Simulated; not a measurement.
# MnB5: what a guessed cell relaxes into, part 2 of 2

The task: take a trial cell of MnB5 to zero force and stress.

DFT PBE, scalar-relativistic, plane waves, PAW. The steps go on from the part before.

## Step 4: Final relaxation

The end of the coarse run is made exact in the group found at a tolerance of 0.06 Å and reduced to its primitive cell.

Input file input.yaml:

```yaml
crystal:
  lattice:
    - [4.1790678916, 0.0, 0.0]
    - [-2.0895339458, 3.6191789583, 0.0]
    - [0.0, 0.0, 2.9224589498]
  atoms:
    - { symbol: Mn, position: [0.0, 0.0, 0.0], spin: 2.06 }
    - { symbol: B, position: [0.5, 0.0, 0.0] }
    - { symbol: B, position: [0.0, 0.5, 0.0] }
    - { symbol: B, position: [0.5, 0.5, 0.0] }
    - { symbol: B, position: [0.3333333333, 0.6666666667, 0.5] }
    - { symbol: B, position: [0.6666666667, 0.3333333333, 0.5] }
basis:
  ecutwfc: 420
kpoints:
  mp_grid: { grid: [12, 12, 12] }
hamiltonian:
  xc: pbe
scf:
  occupations: { method: gaussian, width: 0.1 }
output:
  forces: true
  stress: true
  eigenvalues: true
  populations: true
magnetization:
  spin_polarized: true
relax:
  adjacent_minimum: "off"
  f_tol: 0.01
  max_steps: 80
  cell: { stress_tol: 0.05 }
```

The run is started by

```console
$ dft run input.yaml --threads 1 --pin off --max-ram 2560MiB --backend cpu --events-out ev --progress --plain --runs-dir out
```

Standard output:

```text
Warning: RAYON_NUM_THREADS=1 ignored (pool sized by the plan → 1); use --threads N
Engine: dft, x86_64-unknown-linux-gnu
Pseudopotentials: kind: paw
Pseudopotential: Mn, paw, valence charge 15, recommended cutoff 420 eV (normal), Mn.paw
Pseudopotential: B, paw, valence charge 3, recommended cutoff 420 eV (normal), B.paw
Functional definition: PBE
  parameter kappa = 0.804
  parameter beta = 0.06672455060314922
  exchange = pbe_x(kappa = kappa, mu = beta*pi^2/3)
  correlation = pbe_c(beta = beta)
Crystal: 6 atoms, lattice volume = 44.202 Å³
Basis set: ecut = 420 eV, 843 PW (Γ), exchange–correlation on 60×60×40 points (8 copies of the dense FFT grid, shifted against one another)
Bands: 23, of which v1, the nominal top of the filled ones, is band 15 counted from 1 (14 counted from 0)
Symmetry: 24 space group operations
Space group: P6/mmm (ITA 191), of the structure as read, at distance tolerance 3.5e-5 Å
Magnetic group: BNS 191.233 (UNI 1463), of the structure as read, at distance tolerance 3.5e-5 Å
k-points: 133 of 1728
Non-local potential: Mn, projectors of the file, l = 0: 3, l = 1: 2, l = 2: 3, l = 3: 1
Non-local potential: B, projectors of the file, l = 0: 2, l = 1: 2, l = 2: 1
PAW form: soft (Blöchl's): semilocal exchange-correlation on the pseudo side does not see the compensation charge
PAW one-centre angular grid: Mn, 590 points (default); XC on 64 Gauss nodes
PAW one-centre angular grid: B, 110 points (default); XC on 64 Gauss nodes
Initial density: superposition of atomic densities (chi_scale 0.1, normalization cell, long waves kept (reshape's long-wave potential 0.00 eV rms))
Starting moments: Σ|m| = 2.06 μB on 1 of 6 sites
Initial wavefunctions: pseudopotential atomic-orbital guess
Functional: x = pbe(κ = 0.804, μ = 0.2195149727645171), c = pbe(β = 0.06672455060314922)
SCF iter   1: F=—  HF=-4673.839691 eV  |F-HF|=—  |Δ(HF+E_count)|=         —  Δρ=4.85e-2 (↑4.30e-2 ↓4.85e-2)  dr2=3.75e0  dr2_m=1.45e-1  M=1.986 μB ∫|m|=2.146 μB  β_m=0.30  ethr=3.10e-3  ⟨swp⟩=5.5  Hψ=25597  notcnv=0
Mixer restart at iter 1: flushing history
preconditioner: auto → none  [metal: Δε(μ)=0.007 eV  Ē_g=9.827 eV  σ=0.100 eV  W_gap=0.04  n_scr=8 (ndim 8)  ℏωp=26.2 eV  f_vac=0.000  D(μ)=2.36/eV (n_scr^D=26)  sad-step TF]
SCF iter   2: F=—  HF=-4672.455000 eV  |F-HF|=—  |Δ(HF+E_count)|=    1.38e0  Δρ=2.70e-2 (↑2.70e-2 ↓2.42e-2)  dr2=7.07e-1  dr2_m=1.40e-1  M=2.063 μB ∫|m|=2.263 μB  β_m=0.36  ethr=3.10e-3  ⟨swp⟩=2.4  Hψ=11551  notcnv=0  defer=589
SCF iter   3: F=—  HF=-4672.785979 eV  |F-HF|=—  |Δ(HF+E_count)|=   3.31e-1  Δρ=1.98e-2 (↑1.98e-2 ↓1.23e-2)  dr2=1.77e-1  dr2_m=6.23e-2  M=2.099 μB ∫|m|=2.309 μB  β_m=0.53  ethr=2.36e-3  ⟨swp⟩=2.5  Hψ=10497  notcnv=0  defer=599
SCF iter   4: F=—  HF=-4673.406079 eV  |F-HF|=—  |Δ(HF+E_count)|=         —  Δρ=2.26e-2 (↑2.26e-2 ↓6.88e-3)  dr2=2.32e-1  dr2_m=6.00e-2  M=2.194 μB ∫|m|=2.447 μB  β_m=0.53  ethr=5.91e-4  ⟨swp⟩=2.1  Hψ=9409  notcnv=0  defer=595
Mixer restart at iter 4: flushing history
SCF iter   5: F=—  HF=-4673.758339 eV  |F-HF|=—  |Δ(HF+E_count)|=   3.52e-1  Δρ=1.50e-2 (↑1.50e-2 ↓1.22e-2)  dr2=2.99e-1  dr2_m=3.04e-3  M=2.147 μB ∫|m|=2.381 μB  β_m=0.42  ethr=5.91e-4  ⟨swp⟩=2.9  Hψ=13827  notcnv=0  defer=570
SCF iter   6: F=—  HF=-4673.656461 eV  |F-HF|=—  |Δ(HF+E_count)|=   1.02e-1  Δρ=4.67e-3 (↑4.67e-3 ↓2.35e-3)  dr2=1.69e-2  dr2_m=2.65e-3  M=2.170 μB ∫|m|=2.423 μB  β_m=0.42  ethr=5.91e-4  ⟨swp⟩=2.2  Hψ=10340  notcnv=0  defer=574
SCF iter   7: F=—  HF=-4673.687317 eV  |F-HF|=—  |Δ(HF+E_count)|=   3.09e-2  Δρ=4.61e-3 (↑4.61e-3 ↓2.49e-3)  dr2=2.33e-2  dr2_m=1.14e-3  M=2.167 μB ∫|m|=2.422 μB  β_m=0.42  ethr=5.64e-5  ⟨swp⟩=1.1  Hψ=7271  notcnv=0  defer=573
SCF iter   8: F=—  HF=-4673.704528 eV  |F-HF|=—  |Δ(HF+E_count)|=   1.72e-2  Δρ=3.26e-3 (↑3.26e-3 ↓1.86e-3)  dr2=1.23e-2  dr2_m=4.28e-4  M=2.164 μB ∫|m|=2.419 μB  β_m=0.57  ethr=5.64e-5  ⟨swp⟩=2.0  Hψ=7465  notcnv=0  defer=572
SCF iter   9: F=—  HF=-4673.713764 eV  |F-HF|=—  |Δ(HF+E_count)|=   9.24e-3  Δρ=6.75e-4 (↑6.75e-4 ↓6.47e-4)  dr2=9.72e-4  dr2_m=1.74e-5  M=2.158 μB ∫|m|=2.412 μB  β_m=0.55  ethr=4.11e-5  ⟨swp⟩=2.0  Hψ=8669  notcnv=0  defer=571
SCF iter  10: F=—  HF=-4673.714742 eV  |F-HF|=—  |Δ(HF+E_count)|=   9.79e-4  Δρ=1.15e-4 (↑1.15e-4 ↓1.13e-4)  dr2=2.70e-5  dr2_m=7.26e-7  M=2.157 μB ∫|m|=2.410 μB  β_m=0.65  ethr=3.24e-6  ⟨swp⟩=2.0  Hψ=8467  notcnv=0  defer=568
SCF iter  11: F=—  HF=-4673.714784 eV  |F-HF|=—  |Δ(HF+E_count)|=   4.18e-5  Δρ=2.74e-5 (↑1.53e-5 ↓2.74e-5)  dr2=8.21e-7  dr2_m=6.95e-8  M=2.156 μB ∫|m|=2.409 μB  β_m=0.75  ethr=9.00e-8  ⟨swp⟩=2.1  Hψ=8620  notcnv=0  defer=568
SCF iter  12: F=—  HF=-4673.714785 eV  |F-HF|=—  |Δ(HF+E_count)|=   1.21e-6  Δρ=4.67e-6 (↑4.67e-6 ↓1.72e-6)  dr2=5.84e-9  dr2_m=3.12e-9  M=2.156 μB ∫|m|=2.409 μB  β_m=0.86  ethr=2.74e-9  ⟨swp⟩=2.1  Hψ=9078  notcnv=0  defer=568
SCF iter  13: F=-4673.714785 eV  HF=-4673.714785 eV  |F-HF|=3.09e-9  |Δ(HF+E_count)|=   3.01e-9  Δρ=1.34e-6 (↑1.33e-6 ↓1.34e-6)  dr2=3.42e-9  dr2_m=6.10e-11  M=2.156 μB ∫|m|=2.409 μB  ethr=1.95e-11  ⟨swp⟩=6.7  Hψ=23089  notcnv=0
SCF 1 converged in 13 iterations: F = -4673.714785 eV  dr2 = 3.42e-9
relax step   1: F+E_penalty+E_count = -4673.71478522 eV  Δ(F+E_penalty+E_count) = +0.000e0 eV  max|allowed force component| = 2.930e-16 eV/Å  Δτ_max = 0.0000 Å  P = +0.569 GPa  Ω = 44.202 Å³  (13 SCF iters, dr2 threshold 1.00e-7 eV, accepted)
Crystal: 6 atoms, lattice volume = 44.253 Å³
Initial density: handed on by an earlier stage of this run
Starting moments: Σ|m| = 2.06 μB on 1 of 6 sites; this step starts from the density that it was given
Initial wavefunctions: those handed on with the density
iter 1 solved again at ethr=2.46e-7 eV; its pass at ethr=3.10e-3 eV (dr2=7.39e-5 eV) is discarded
SCF iter   1: F=—  HF=-4673.714920 eV  |F-HF|=—  |Δ(HF+E_count)|=         —  Δρ=3.22e-4 (↑3.22e-4 ↓1.01e-4)  dr2=7.27e-5  dr2_m=8.60e-6  M=2.158 μB ∫|m|=2.412 μB  β_m=0.65  ethr=2.46e-7  ⟨swp⟩=2.1  Hψ=28571  notcnv=0
preconditioner: auto → none  [metal: Δε(μ)=0.006 eV  Ē_g=9.749 eV  σ=0.100 eV  W_gap=0.03  n_scr=8 (ndim 8)  ℏωp=26.2 eV  f_vac=0.000  D(μ)=1.62/eV (n_scr^D=8)]
SCF iter   2: F=—  HF=-4673.714894 eV  |F-HF|=—  |Δ(HF+E_count)|=   2.59e-5  Δρ=3.85e-4 (↑3.85e-4 ↓1.82e-4)  dr2=1.28e-4  dr2_m=4.43e-6  M=2.157 μB ∫|m|=2.410 μB  β_m=0.25  ethr=2.42e-7  ⟨swp⟩=2.0  Hψ=10166  notcnv=0
SCF iter   3: F=—  HF=-4673.714887 eV  |F-HF|=—  |Δ(HF+E_count)|=   7.32e-6  Δρ=7.25e-5 (↑5.08e-5 ↓7.25e-5)  dr2=5.51e-6  dr2_m=1.23e-7  M=2.158 μB ∫|m|=2.411 μB  β_m=0.53  ethr=2.42e-7  ⟨swp⟩=2.5  Hψ=9007  notcnv=0
SCF iter   4: F=—  HF=-4673.714902 eV  |F-HF|=—  |Δ(HF+E_count)|=   1.56e-5  Δρ=5.11e-5 (↑2.39e-5 ↓5.11e-5)  dr2=6.28e-7  dr2_m=5.44e-7  M=2.158 μB ∫|m|=2.412 μB  β_m=0.76  ethr=1.84e-8  ⟨swp⟩=2.0  Hψ=9894  notcnv=0
SCF iter   5: F=—  HF=-4673.714908 eV  |F-HF|=—  |Δ(HF+E_count)|=   6.13e-6  Δρ=3.41e-5 (↑1.22e-5 ↓3.41e-5)  dr2=3.31e-7  dr2_m=2.11e-7  M=2.158 μB ∫|m|=2.412 μB  β_m=0.88  ethr=2.09e-9  ⟨swp⟩=2.2  Hψ=9761  notcnv=0
SCF iter   6: F=-4673.714911 eV  HF=-4673.714911 eV  |F-HF|=1.75e-7  |Δ(HF+E_count)|=   2.80e-6  Δρ=1.40e-5 (↑3.68e-6 ↓1.40e-5)  dr2=1.95e-7  dr2_m=1.36e-8  M=2.159 μB ∫|m|=2.413 μB  ethr=1.10e-9  ⟨swp⟩=2.1  Hψ=21935  notcnv=0
SCF 2 converged in 6 iterations: F = -4673.714911 eV  dr2 = 1.95e-7
relax step   2: F+E_penalty+E_count = -4673.71491109 eV  Δ(F+E_penalty+E_count) = -1.259e-4 eV  max|allowed force component| = 9.252e-17 eV/Å  Δτ_max = 0.0000 Å  P = +0.314 GPa  Ω = 44.253 Å³  energy of the carried Pulay correction = -7.942e-5 eV  (6 SCF iters, dr2 threshold 6.00e-7 eV, accepted)
Crystal: 6 atoms, lattice volume = 44.316 Å³
iter 1 solved again at ethr=3.26e-7 eV; its pass at ethr=3.10e-3 eV (dr2=9.77e-5 eV) is discarded
SCF iter   1: F=—  HF=-4673.714907 eV  |F-HF|=—  |Δ(HF+E_count)|=         —  Δρ=3.79e-4 (↑3.79e-4 ↓1.06e-4)  dr2=9.49e-5  dr2_m=1.28e-5  M=2.161 μB ∫|m|=2.417 μB  β_m=0.65  ethr=3.26e-7  ⟨swp⟩=2.0  Hψ=28198  notcnv=0
preconditioner: auto → none  [metal: Δε(μ)=0.004 eV  Ē_g=9.737 eV  σ=0.100 eV  W_gap=0.02  n_scr=8 (ndim 8)  ℏωp=26.2 eV  f_vac=0.000  D(μ)=1.62/eV (n_scr^D=8)]
SCF iter   2: F=—  HF=-4673.714873 eV  |F-HF|=—  |Δ(HF+E_count)|=   3.41e-5  Δρ=4.38e-4 (↑4.38e-4 ↓2.15e-4)  dr2=1.70e-4  dr2_m=5.33e-6  M=2.159 μB ∫|m|=2.414 μB  β_m=0.25  ethr=3.16e-7  ⟨swp⟩=2.0  Hψ=10168  notcnv=0
SCF iter   3: F=—  HF=-4673.714863 eV  |F-HF|=—  |Δ(HF+E_count)|=   9.63e-6  Δρ=9.22e-5 (↑4.93e-5 ↓9.22e-5)  dr2=7.20e-6  dr2_m=3.19e-7  M=2.160 μB ∫|m|=2.416 μB  β_m=0.56  ethr=3.16e-7  ⟨swp⟩=2.5  Hψ=9006  notcnv=0
SCF iter   4: F=—  HF=-4673.714884 eV  |F-HF|=—  |Δ(HF+E_count)|=   2.12e-5  Δρ=5.57e-5 (↑2.61e-5 ↓5.57e-5)  dr2=7.22e-7  dr2_m=6.50e-7  M=2.161 μB ∫|m|=2.416 μB  β_m=0.78  ethr=2.40e-8  ⟨swp⟩=2.0  Hψ=9902  notcnv=0
SCF iter   5: F=—  HF=-4673.714894 eV  |F-HF|=—  |Δ(HF+E_count)|=   9.99e-6  Δρ=1.39e-5 (↑1.21e-5 ↓1.39e-5)  dr2=7.36e-8  dr2_m=5.39e-8  M=2.161 μB ∫|m|=2.417 μB  β_m=0.86  ethr=2.41e-9  ⟨swp⟩=2.7  Hψ=10762  notcnv=0
SCF iter   6: F=-4673.714894 eV  HF=-4673.714895 eV  |F-HF|=2.34e-7  |Δ(HF+E_count)|=   1.35e-7  Δρ=1.33e-5 (↑1.33e-5 ↓1.12e-5)  dr2=2.53e-7  dr2_m=7.99e-10  M=2.161 μB ∫|m|=2.417 μB  ethr=2.45e-10  ⟨swp⟩=2.1  Hψ=20322  notcnv=0
SCF 3 converged in 6 iterations: F = -4673.714894 eV  dr2 = 2.53e-7
relax step   3: F+E_penalty+E_count = -4673.71489430 eV  Δ(F+E_penalty+E_count) = +1.679e-5 eV  max|allowed force component| = 1.449e-16 eV/Å  Δτ_max = 0.0000 Å  P = +0.004 GPa  Ω = 44.316 Å³  energy of the carried Pulay correction = -1.775e-4 eV  (6 SCF iters, dr2 threshold 4.24e-7 eV, accepted)
Initial wavefunctions: pseudopotential atomic-orbital guess (no wavefunctions were taken with the density)
iter 1 solved again at ethr=3.02e-8 eV; its pass at ethr=3.10e-3 eV (dr2=9.07e-6 eV) is discarded
SCF iter   1: F=—  HF=-4673.715059 eV  |F-HF|=—  |Δ(HF+E_count)|=         —  Δρ=1.06e-5 (↑1.06e-5 ↓6.32e-6)  dr2=7.67e-8  dr2_m=4.35e-9  M=2.161 μB ∫|m|=2.417 μB  β_m=0.65  ethr=3.02e-8  ⟨swp⟩=3.4  Hψ=43249  notcnv=0
preconditioner: auto → none  [metal: Δε(μ)=0.006 eV  Ē_g=9.738 eV  σ=0.100 eV  W_gap=0.03  n_scr=8 (ndim 8)  ℏωp=26.2 eV  f_vac=0.000  D(μ)=1.62/eV (n_scr^D=8)]
SCF iter   2: F=—  HF=-4673.715058 eV  |F-HF|=—  |Δ(HF+E_count)|=   1.08e-6  Δρ=1.22e-5 (↑1.22e-5 ↓3.73e-6)  dr2=8.45e-8  dr2_m=8.63e-9  M=2.161 μB ∫|m|=2.417 μB  β_m=0.30  ethr=2.56e-10  ⟨swp⟩=2.0  Hψ=10167  notcnv=0
SCF iter   3: F=—  HF=-4673.715058 eV  |F-HF|=—  |Δ(HF+E_count)|=   2.14e-8  Δρ=2.24e-6 (↑2.08e-6 ↓2.24e-6)  dr2=1.68e-9  dr2_m=2.68e-10  M=2.161 μB ∫|m|=2.417 μB  β_m=0.43  ethr=2.56e-10  ⟨swp⟩=2.5  Hψ=9521  notcnv=0
SCF iter   4: F=—  HF=-4673.715058 eV  |F-HF|=—  |Δ(HF+E_count)|=   3.60e-9  Δρ=6.14e-7 (↑6.14e-7 ↓6.04e-7)  dr2=7.01e-11  dr2_m=4.67e-11  M=2.161 μB ∫|m|=2.417 μB  β_m=0.47  ethr=5.62e-12  ⟨swp⟩=2.6  Hψ=9471  notcnv=0
SCF iter   5: F=—  HF=-4673.715058 eV  |F-HF|=—  |Δ(HF+E_count)|=  4.37e-10  Δρ=1.68e-7 (↑1.68e-7 ↓1.52e-7)  dr2=1.71e-11  dr2_m=5.74e-12  M=2.161 μB ∫|m|=2.417 μB  β_m=0.73  ethr=1.00e-12  ⟨swp⟩=2.6  Hψ=9764  notcnv=0
SCF iter   6: F=—  HF=-4673.715058 eV  |F-HF|=—  |Δ(HF+E_count)|=  1.17e-10  Δρ=9.22e-8 (↑5.23e-8 ↓9.22e-8)  dr2=8.32e-12  dr2_m=8.46e-13  M=2.161 μB ∫|m|=2.417 μB  β_m=0.87  ethr=1.00e-12  ⟨swp⟩=1.5  Hψ=6341  notcnv=0
SCF iter   7: F=-4673.715058 eV  HF=-4673.715058 eV  |F-HF|=9.09e-12  |Δ(HF+E_count)|=  3.82e-11  Δρ=9.32e-8 (↑3.29e-8 ↓9.32e-8)  dr2=1.08e-11  dr2_m=4.36e-13  M=2.161 μB ∫|m|=2.417 μB  ethr=1.00e-12  ⟨swp⟩=2.8  Hψ=18473  notcnv=0
SCF 4 converged in 7 iterations: F = -4673.715058 eV  dr2 = 1.08e-11
relax step   4: F+E_penalty+E_count = -4673.71505772 eV  Δ(F+E_penalty+E_count) = -1.634e-4 eV  max|allowed force component| = 1.465e-16 eV/Å  Δτ_max = 0.0000 Å  P = +0.006 GPa  Ω = 44.316 Å³  stress off target by 7.97e-3 GPa  SCF on the basis re-selected at this cell (its energy is not comparable with the rows above)  (7 SCF iters)
basis re-selected at this cell: Δ(F+E_penalty+E_count) = -1.634e-4 eV, ΔP = +0.002 GPa vs the last step (what re-selecting the basis moved, of the pressure what is left beyond the Pulay correction that the steps carried, after the strain that the cell walked since its last selection, with what the two solves' SCF thresholds leave and, on support functions, any second-order correction that the steps lacked; it is no measure of the basis error at this ecutwfc). This SCF's stress stands 7.97e-3 GPa from its target on what of the cell is left free (relax.cell.stress_tol is 5.00e-2 GPa) and its largest allowed force component is 1.46e-16 eV/Å (relax.f_tol is 1.00e-2 eV/Å): within both
SCF converged after 7 iterations
Magnetization: 2.1614 μB (16.0807 up, 13.9193 down)
Absolute magnetization: 2.4176 μB (∫|ρ↑−ρ↓|, with the PAW one-centre terms)
Spin contamination: 0.1054 ħ² per cell (⟨S²⟩ above its minimum at these occupations)
Per-site moments (μB) at R_I (Å): [(1.9584855173783875, 0.8630949628581549), (-0.02288274326649877, 0.7820150763149434), (-0.02288274326649896, 0.7820150763149434), (-0.022882743266499465, 0.7820150763149435), (0.013171847754781805, 0.7820150763149434), (0.013171847754781791, 0.7820150763149434)]
Free energy (F): -4673.715058 eV
Harris-Foulkes:  -4673.715058 eV  (|F-HF|=9.09e-12)
Internal energy: -4673.706967 eV  (E = F + TS)
E sigma→0 (E₀):  -4673.711013 eV
Entropy (-TS):   -0.008090 eV (-1.348 meV/atom)
Fermi energy:    14.026128 eV
--- Per-component energies (eV) ---
  E_band       = -157.081239
  E_kinetic    = 550.724500
  E_local      = -2364.956206  (includes V_loc(G=0)·N_el)
  E_nonlocal   = 300.855463
  E_hartree    = 1004.562018
  E_xc         = -275.668115
  E_vxc        = -338.258928  (∫ρ·V_xc dr)
  E_paw        = -1694.196907  (= ΣΔE_a)
  E_vpaw       = -314.570268  (= ΣTr[D̂ρ^β])
  E_aug_tail   = -0.000024  (compensation charges beyond the density's cutoff)
  E_ewald      = -2195.027697
  E_smearing   = -0.008090  (= −TS)
  E_closure    = -0.000000  (closes the sum)
  Σ components = -4673.715058   (vs F -4673.715058, Δ=0.00e0)
--- Forces (eV/Å), atoms counted from 1 ---
  atom   1  Mn    -0.00000000    -0.00000000     0.00000000
  atom   2  B      0.00000000    -0.00000000     0.00000000
  atom   3  B     -0.00000000     0.00000000     0.00000000
  atom   4  B     -0.00000000    -0.00000000     0.00000000
  atom   5  B     -0.00000000    -0.00000000     0.00000000
  atom   6  B      0.00000000     0.00000000    -0.00000000
  max |Σ_I F_I| component: 1.20e-16 eV/Å
--- Stress (GPa, compression-positive) ---
        0.007966       0.000000       0.000000
        0.000000       0.007966      -0.000000
        0.000000      -0.000000       0.000834
  P = ⅓ Tr σ = 0.0056 GPa (0.056 kbar)
--- Band table (eV; the first three rows and the last of 266) ---
  k-point 0 ↑: bands = ["-66.1944", "-35.0101", "-35.0101", "-34.9569", "-2.4577", "3.8332", "5.8545", "5.8545", "8.3453", "8.3453", "8.5091", "10.9225", "12.3918", "12.3918", "13.4549", "13.4549", "15.8568", "15.9445", "17.5456", "17.5456", "18.1526", "20.7396", "20.7396"]
  k-point 1 ↑: bands = ["-66.1940", "-35.0096", "-35.0096", "-34.9617", "-2.3639", "3.8844", "5.9381", "5.9381", "7.8487", "8.4252", "8.4252", "11.2725", "12.3406", "12.3406", "13.2618", "13.2618", "15.4666", "16.0668", "17.3559", "17.3559", "18.5629", "20.5454", "20.5454"]
  k-point 2 ↑: bands = ["-66.1929", "-35.0083", "-35.0083", "-34.9750", "-2.0839", "4.0312", "6.1883", "6.1883", "6.5111", "8.6606", "8.6606", "11.8804", "12.1911", "12.1911", "12.6945", "12.6945", "14.4274", "16.4468", "16.9894", "16.9894", "19.7940", "19.9172", "19.9172"]
  k-point 132 ↓: bands = ["-63.8526", "-32.8934", "-32.8934", "-32.3985", "2.2513", "2.2513", "3.7944", "3.7944", "6.6700", "7.0989", "10.8760", "10.8760", "14.0775", "14.0775", "15.4059", "15.4059", "15.7949", "16.5952", "16.5952", "17.5068", "18.0413", "19.4958", "20.0967"]
--- Relaxed structure (3 steps of the walk, 3 accepted, 1 SCFs on fresh bases) ---
  F+E_penalty+E_count = -4673.71505772 eV   max|allowed force component| = 1.465e-16 eV/Å   (the final SCF, on the basis selected at the relaxed cell)
  cell:  # Å, volume = 44.3160 Å³
    - [4.184702850221358, -3.9456876242029775e-33, -9.579787329041636e-20]
    - [-2.092351425110679, 3.6240589755808426, 4.789893664521041e-20]
    - [-6.699229575350625e-20, 1.804127664550297e-33, 2.922138851404211]
  atoms:
    - { symbol: Mn, position: [-1.1902550442371526e-37, 1.0988204908226447e-35, 4.2904302931711544e-38] }
    - { symbol: B, position: [0.5, 8.32054822530449e-36, 3.009265538105056e-36] }
    - { symbol: B, position: [1.312064738642824e-40, 0.5, -1.504632769052528e-36] }
    - { symbol: B, position: [0.5, 0.5, 1.504632769052528e-36] }
    - { symbol: B, position: [0.3333333333333333, 0.6666666666666667, 0.49999999999999994] }
    - { symbol: B, position: [0.6666666666666667, 0.3333333333333333, 0.49999999999999994] }
--- Löwdin populations: 6 sites ---
  site symbol       q [e]    m [muB]
     0     Mn     14.2819     2.2579
     1      B      3.1758    -0.0368
     2      B      3.1758    -0.0368
     3      B      3.1758    -0.0368
     4      B      3.0227     0.0058
     5      B      3.0227     0.0058
  spilling = 0.004844 (of n_electrons = 30.000000)
```

It took 55 s on 1 thread of AMD EPYC 7B13 (Zen 3), shared host; peak memory 0.56 GiB.

Relaxation path:

```
step  energy from step 1 (eV/cell)  largest force component (eV/Å)  pressure (GPa)  volume (Å³)
   1                        0.0000                          0.0000            0.57        44.20
   2                       -0.0001                          0.0000            0.31        44.25
   3                       -0.0001                          0.0000            0.00        44.32
   4                       -0.0003                          0.0000            0.01        44.32
```

Step 1 is the start. Step 4 repeats the geometry before it on a plane-wave basis chosen anew for that cell, so its energy need not be comparable with the rows above.

|  | before | after | change |
| --- | --- | --- | --- |
| a (Å) | 4.179 | 4.185 | +0.1 % |
| b (Å) | 4.179 | 4.185 | +0.1 % |
| c (Å) | 2.922 | 2.922 | 0.0 % |
| volume (Å³/atom) | 7.37 | 7.39 | +0.3 % |
| shortest distance (Å) | 1.895 | 1.896 | 0.0 % |
| space group (0.01 Å) | P6/mmm | P6/mmm | same |

The run keeps the 24 symmetry operations of the start, so it could not have lowered the symmetry.

By site:

| atom | moment in the atom's sphere (μB) | Löwdin electrons |
| --- | --- | --- |
| Mn1 | 1.96 | 14.28 |
| B2 | -0.02 | 3.18 |
| B3 | -0.02 | 3.18 |
| B4 | -0.02 | 3.18 |
| B5 | 0.01 | 3.02 |
| B6 | 0.01 | 3.02 |

## Step 5: A further run, with the input changed

Changes to input.yaml since step 4:

```diff
@@ -20,7 +20,7 @@
   occupations: { method: gaussian, width: 0.1 }
+  n_extra_bands: 1
 output:
   forces: true
+  eigenvalues: true
   stress: true
-  eigenvalues: true
-  populations: true
 magnetization:
```

The run is started by

```console
$ dft run input.yaml --threads 1 --pin off --max-ram 2560MiB --backend cpu --events-out ev --progress --plain --runs-dir out
```

Standard output:

```text
Error: inconsistent input (scf.n_extra_bands): n_bands = 16 cannot host the net starting moment |Σ_I m_I| = 2.0600 μB: with N_el = 30 the majority spin channel must hold (N_el + |M|)/2 = 16.0300 electrons at no more than one per band — at least 17 bands (16 bands cap the reachable moment at 2·n_bands − N_el = 2.0000 μB); raise scf.n_extra_bands until at least 17 bands are solved (omitted, it auto-derives to 23) or lower the seeds (crystal.atoms[].spin / magnetization.per_species / magnetization.initial_magnetization)
```

Run time: 0.08 s. Hardware: 1 thread of AMD EPYC 7B13 (Zen 3), shared host; peak memory 0.087 GiB.

## Step 6: What went wrong

Nothing was computed: the input was turned down at the start. The line that matters: «inconsistent input (scf.n_extra_bands): n_bands = 16 cannot host the net starting moment |Σ_I m_I| = 2.0600 μB: with N_el = 30 the majority spin channel must hold (N_el + |M|)/2 = 16.0300 electrons at no more than one per band ...»

Look at the input: scf.n_extra_bands is 1. 

The cure: delete scf.n_extra_bands (the default then holds).

## Step 7: What came out

The summary covers parts 1 to 2. Changes of volume or cell count from the first structure of part 1.

| quantity | value |
| --- | --- |
| symmetry at the end (tolerance 0.05 Å) | space group P6/mmm (No. 191) |
| conventional cell | a = 4.185 Å, b = 4.185 Å, c = 2.922 Å, α = 90.00°, β = 90.00°, γ = 120.00° |
| volume | 7.39 Å³/atom |
| energy over the elements | +0.79 eV/atom |
| gap on the mesh | none (metal) |
| total moment | 2.16 μB/cell |

**Reading.** The space group P6/mmm (No. 191) is kept, and the volume per atom shrinks by 18.0 % from the first guess. The formation energy is positive, so the separate elements lie lower. No finished test with a distortion of lower symmetry is shown, so the end may be a saddle point. Other magnetic orders were not searched.
